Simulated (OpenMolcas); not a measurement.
# C2H3BrO (acetyl bromide), step by step

Aim: a single-point energy (HF/6-31G*), then the energy (CASSCF(6,6)/6-31G*), then a single-point energy (CASPT2(6,6)/6-31G*) of C2H3BrO (acetyl bromide). 

The calculation is run with OpenMolcas 26.06.

**1. The molecule**

C2H3BrO: 7 atoms, total charge 0, spin state singlet. SMILES: `CC(=O)Br`. The shape is that of a GFN2-xTB optimisation.

Bond lengths: C1–C2 1.480 Å, C2–O3 1.177 Å, C2–Br4 1.984 Å, C1–H5 1.088 Å, C1–H6 1.089 Å, C1–H7 1.089 Å. Angles: C1–C2–O3 130.6°, C1–C2–Br4 111.0°, O3–C2–Br4 118.5°, C2–C1–H5 109.9°, C2–C1–H6 109.6°, C2–C1–H7 109.6°, H5–C1–H6 110.1°, H5–C1–H7 110.1°, H6–C1–H7 107.5°.

**2. The energy at HF/6-31G(d) (RICD fitting, Cartesian functions) (run 1)**

input.xyz reads:

```xyz
7

C      0.315980     0.586790     0.221930
C     -0.342110    -0.726980     0.045430
O     -0.620590    -1.556010     0.833840
Br    -0.787480    -1.047570    -1.860970
H      0.554180     0.743000     1.272290
H     -0.344200     1.376590    -0.134250
H      1.224230     0.624170    -0.378270
```

step1.input reads:

```
&GATEWAY
Coord = input.xyz
Basis = 6-31G*
Group = NoSym
RICD
&SEWARD
&SCF
PrOrbitals = 1 1
```

The run is started by

```bash
$ export MOLCAS_MEM=1860
$ pymolcas step1.input > step1.log
```

Standard output:

```text
--- Start Module: gateway ---
[...]
--- Stop Module: gateway /rc=_RC_ALL_IS_WELL_ ---
[...]
--- Start Module: seward ---
[...]
      Basis functions           86
--- Stop Module: seward /rc=_RC_ALL_IS_WELL_ ---
--- Start Module: scf ---
[...]
       Convergence after  12 Iterations
[...]
::    Total SCF energy                              -2724.4503067225
[...]
      Total spin, S                                     0.0000000000
[...]
      Total electronic charge=   58.000000
      Total            charge=   -0.000000
[...]
      Dipole Moment (debye):
      Origin of the operator (angstrom)=   -0.5818   -0.8732   -1.0625
                   X=  1.4482E+00               Y=  2.8569E+00               Z=  4.9200E-01           Total=  3.2406E+00
      Quadrupole Moment (debye*angstrom):
[...]
--- Stop Module: scf /rc=_RC_ALL_IS_WELL_ ---
[...]
```

Run time: 4.2 s. Hardware: 1 thread of Arm Neoverse V2, shared host; peak memory 0.11 GiB.

**3. A single-point energy at CASSCF(6,6)/6-31G(d) (RICD fitting, Cartesian functions) (run 2)**

input.xyz is that of step 2.

step2.inp reads:

```
&gateway
coord=input.xyz
basis=6-31G*
group=NoSym
ricd
&seward
&rasscf
fileorb=$CurrDir/step1.ScfOrb
spin=1
nactel=6 0 0
inactive=26
ras2=6
orblisting=Nothing
```

The run is started by

```bash
$ export MOLCAS_MEM=1860
$ pymolcas step2.inp > step2.log
```

Standard output:

```text
--- Start Module: gateway ---
[...]
--- Stop Module: gateway /rc=_RC_ALL_IS_WELL_ ---
[...]
--- Start Module: seward ---
[...]
      Basis functions           86
--- Stop Module: seward /rc=_RC_ALL_IS_WELL_ ---
--- Start Module: rasscf ---
[...]
      Number of active orbitals                  6
[...]
      Spin quantum number                      0.0
[...]
      Active orbitals                            6
[...]
      Number of CSFs                           175
[...]
      Number of root(s) required                 1
[...]
 ###    WARNING: Large orbital rotation.                                     ###
 ###############################################################################
      Molecular orbital  32 of symmetry 1 MO space 2  weight is    0.028074
[...]
      Convergence after 22 iterations
[...]
      printout of CI-coefficients larger than  0.05 for root  1
      energy=   -2724.495513
      conf/sym  111111     Coeff  Weight
             1  222000  -0.98506 0.97034
            43  022020   0.10284 0.01058
            52  u2u0dd   0.06036 0.00364
            53  uu2dd0  -0.06548 0.00429
      Natural orbitals and occupation numbers for root  1
      sym 1:   1.964172   1.987289   1.988435   0.014097   0.033798   0.012211
      ************************************************************************************************************************
      *                                                    Final results                                                     *
[...]
::    RASSCF root number  1 Total energy:  -2724.49551273
[...]
      Total electronic charge=   58.000000
      Total            charge=   -0.000000
[...]
      Dipole Moment (debye):
      Origin of the operator (angstrom)=   -0.5818   -0.8732   -1.0625
                   X=  1.3756E+00               Y=  2.8080E+00               Z=  1.7101E-01           Total=  3.1316E+00
      Quadrupole Moment (debye*angstrom):
[...]
--- Stop Module: rasscf /rc=_RC_ALL_IS_WELL_ ---
[...]
```

Run time: 6.9 s. Hardware: 1 thread of Arm Neoverse V2, shared host; peak memory 0.11 GiB.

**4. A single-point energy at CASPT2(6,6)/6-31G(d) (RICD fitting, Cartesian functions, ipea shift 0.25 Eh, pt2 variant SS) (run 3)**

input.xyz is that of step 3.

step3.input reads:

```
&gateway
coord=input.xyz
basis=6-31G*
group=NoSym
ricd
&seward
&rasscf
fileorb=$CurrDir/step2.RasOrb
spin=1
nactel=6 0 0
inactive=26
ras2=6
orblisting=Nothing
&caspt2
imaginary=0.2
```

The run is started by

```bash
$ export MOLCAS_MEM=1860
$ pymolcas step3.input > step3.log
```

Standard output:

```text
--- Start Module: gateway ---
[...]
--- Stop Module: gateway /rc=_RC_ALL_IS_WELL_ ---
[...]
      Basis functions           86
[...]
--- Start Module: rasscf ---
[...]
      Number of active orbitals                  6
[...]
      Spin quantum number                      0.0
[...]
      Active orbitals                            6
[...]
      Number of CSFs                           175
[...]
      Number of root(s) required                 1
[...]
      Convergence after  4 iterations
[...]
      printout of CI-coefficients larger than  0.05 for root  1
      energy=   -2724.495513
      conf/sym  111111     Coeff  Weight
             1  222000  -0.98506 0.97034
            43  022020   0.10284 0.01058
            52  u2u0dd   0.06036 0.00364
            53  uu2dd0  -0.06548 0.00429
      Natural orbitals and occupation numbers for root  1
      sym 1:   1.964169   1.987288   1.988435   0.014097   0.033800   0.012211
      ************************************************************************************************************************
      *                                                    Final results                                                     *
[...]
::    RASSCF root number  1 Total energy:  -2724.49551273
[...]
      Total electronic charge=   58.000000
      Total            charge=   -0.000000
[...]
      Dipole Moment (debye):
      Origin of the operator (angstrom)=   -0.5818   -0.8732   -1.0625
                   X=  1.3756E+00               Y=  2.8080E+00               Z=  1.7090E-01           Total=  3.1315E+00
      Quadrupole Moment (debye*angstrom):
[...]
--- Stop Module: rasscf /rc=_RC_ALL_IS_WELL_ ---
[...]
--- Start Module: caspt2 ---
[...]
      E2 (Variational):          -0.4477768339
      Total energy:           -2724.9432895662
[...]
      Reference weight:           0.86598
[...]
::    CASPT2 Root  1     Total energy:  -2724.94328957
[...]
--- Stop Module: caspt2 /rc=_RC_ALL_IS_WELL_ ---
[...]
```

Wall time 5.4 s (1 thread of Arm Neoverse V2, shared host); peak memory 0.11 GiB.

**5. Outcome**

```
                                                 quantity           value
                           run 1, HF/6-31G*: total energy  -2724.45031 Eh
                          run 1, HF/6-31G*: dipole moment          3.24 D
                            run 1, HF/6-31G*: HOMO energy       -11.35 eV
                            run 1, HF/6-31G*: LUMO energy         3.47 eV
                          run 1, HF/6-31G*: HOMO–LUMO gap        14.82 eV
                  run 2, CASSCF(6,6)/6-31G*: total energy  -2724.49551 Eh
run 2, CASSCF(6,6)/6-31G*: dipole moment (CASSCF density)          3.13 D
                  run 3, CASPT2(6,6)/6-31G*: total energy  -2724.94329 Eh
run 3, CASPT2(6,6)/6-31G*: dipole moment (CASSCF density)          3.13 D
```

**Reading.** Mulliken charges (run 1, HF/6-31G*) run from -0.57 on C1 to +0.45 on C2.
